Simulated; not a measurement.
# SrWO4 (Scheelite): the cost of one run

Program: an electronic-structure code through its Python package. Level of theory: DFT PBEsol, plane waves, PAW. These are calculated values, not measurements.

**1. The structure**

The structure is tetragonal, space group I4_1/a (No. 88). The conventional cell has a = 5.391 Å, b = 5.391 Å, c = 11.893 Å, α = 90.00°, β = 90.00°, γ = 90.00°. Sr (site symmetry -4) has 8 O at 2.49 to 2.55 Å as nearest neighbours. W (site symmetry -4) has 4 O at 1.87 Å as nearest neighbours. O (site symmetry 1) has 1 W at 1.87 Å and 2 Sr at 2.49 to 2.55 Å as nearest neighbours.

The script holds or builds the structure itself.

**2. The script**

The input, pdos_srwo4.py:

```python
import dft
import numpy as np

structure = (
    dft.Lattice.from_parameters(5.391, 5.391, 11.893, alpha=90, beta=90, gamma=90)
    .space_group(88, hermann_mauguin="I41/a", origin_choice=1)
    .atom("Sr", (0.0, 0.5, 0.25))
    .atom("W", (0.5, 0.0, 0.25))
    .atom("O", (0.7497, 0.8425, 0.1671))
    .primitive()
)

calculation = (
    structure.calculation()
    .functional(dft.Functional.PBESOL)
    .kpoints(spacing=0.31)
    .basis(14 * dft.Ha, xc_grid=3)
    .scf(tolerance=1e-07)
    .occupations("Fixed")
    .mixing("anderson")
    .scf(extra_bands=30)
    .density_of_states(projected=True, energy_step=0.1)
)
res = calculation.run()
report = res.report

dos = res.density_of_states()
energy = np.asarray(dos.energies_ev) - dos.fermi_ev
curves = {}
for site in res.projected_density_of_states().sites:
    for shell in site.shells:
        weight = sum(np.sum(curve.g_bin_mean_per_ev, axis=0) for curve in shell.curves)
        name = f"{site.species} {shell.label}"
        curves[name] = curves.get(name, 0) + weight

print("E-EF   " + " ".join(f"{name:>8s}" for name in curves))
for e in np.arange(-10, 6 + 0.1, 1.0):
    print(f"{e:5.1f}  " + " ".join(f"{np.interp(e, energy, g):8.3f}" for g in curves.values()))
```

**3. The run**

Run with:

```sh
python pdos_srwo4.py
```

**Question.** How long does this script take on 1 thread of Arm Neoverse V1, shared host, and how much memory does it need?

About 28 s, with a peak of 0.72 GiB.
